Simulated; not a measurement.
**Si2GeN: from a guess to a relaxed structure**

Aim: relax a trial structure of Si2GeN and see where it ends.

Program: an electronic-structure code. Level of theory: DFT PBE, scalar-relativistic, plane waves, PAW. These are calculated values, not measurements.

## Step 1: The system as given

Symmetry: P-6m2, No. 187, hexagonal system. Conventional cell: a = 2.861 Å, b = 2.861 Å, c = 7.775 Å, α = 90.00°, β = 90.00°, γ = 120.00°. Around Si (site symmetry 3m) lie 3 N at 2.22 Å and 1 Ge at 2.41 Å. Ge (site symmetry -6m2) is surrounded by 2 Si at 2.41 Å. Around N (site symmetry -6m2) lie 6 Si at 2.22 Å.

As a file:

```
CELL_PARAMETERS angstrom
2.86069 0.00000 0.00000
-1.43035 2.47743 0.00000
0.00000 0.00000 7.77543
ATOMIC_POSITIONS crystal
Si 0.66667 0.33333 0.31000
Si 0.66667 0.33333 0.69000
Ge 0.66667 0.33333 0.00000
N 0.00000 0.00000 0.50000
```

A structure generator made this guess: species swapped into a database cell of TaPbSe2 (P-6m2, No. 187), with N on the Ta sites, Ge on the Pb sites and Si on the Se sites. The dimensions are guesses.

## Step 2: A first look at the guess

File input.yaml:

```yaml
crystal:
  lattice:
    - [2.86069239, 0.0, 0.0]
    - [-1.4303462, 2.47743229, 0.0]
    - [0.0, 0.0, 7.77542606]
  atoms:
    - { symbol: Si, position: [0.66666667, 0.33333333, 0.31] }
    - { symbol: Si, position: [0.66666667, 0.33333333, 0.69] }
    - { symbol: Ge, position: [0.66666667, 0.33333333, 0.0] }
    - { symbol: "N", position: [0.0, 0.0, 0.5] }
basis:
  ecutwfc: 420
kpoints:
  mp_grid: { grid: [6, 6, 2] }
hamiltonian:
  xc: pbe
scf:
  occupations: { method: gaussian, width: 0.1 }
  lower_state_search: "off"
output:
  forces: true
  stress: true
  eigenvalues: true
```

Started as:

```
$ dft run input.yaml --threads 1 --pin off --max-ram 2560MiB --backend cpu --events-out ev --progress --plain --runs-dir out
```

Further runs follow: coarse relaxation; full relaxation.

Q: Predict the outcome of this session. Wanted: conventional cell; volume; energy over the elements; gap on the mesh.

The runs gave:

| quantity | value |
| --- | --- |
| symmetry at the end (tolerance 0.05 Å) | space group P-6m2 (No. 187) |
| conventional cell | a = 2.778 Å, b = 2.778 Å, c = 7.947 Å, α = 90.00°, β = 90.00°, γ = 120.00° |
| volume | 13.28 Å³/atom |
| energy over the elements (uncorrected; H, N, O, F and Cl as molecules) | +0.47 eV/atom |
| gap on the mesh | none (metal) |

What this shows: The space group P-6m2 (No. 187) is kept, and the volume per atom shrinks by 3.6 % from the first guess. The formation energy is positive, so the separate elements lie lower. No finished test with a distortion of lower symmetry is shown, so the end may be a saddle point. The final runs have no spin polarisation, so a magnetic state may lie lower.

Wall time of the runs with 4 atoms in the input, where recorded: PBE single point, 4.9 s; PBE cell relaxation (2 runs), 40 s to 4 min each. They ran on one thread of Intel Xeon at 2.5 GHz (Skylake/Cascade Lake). This isn't a like-for-like benchmark. The hosts were shared, and the program was a development build.
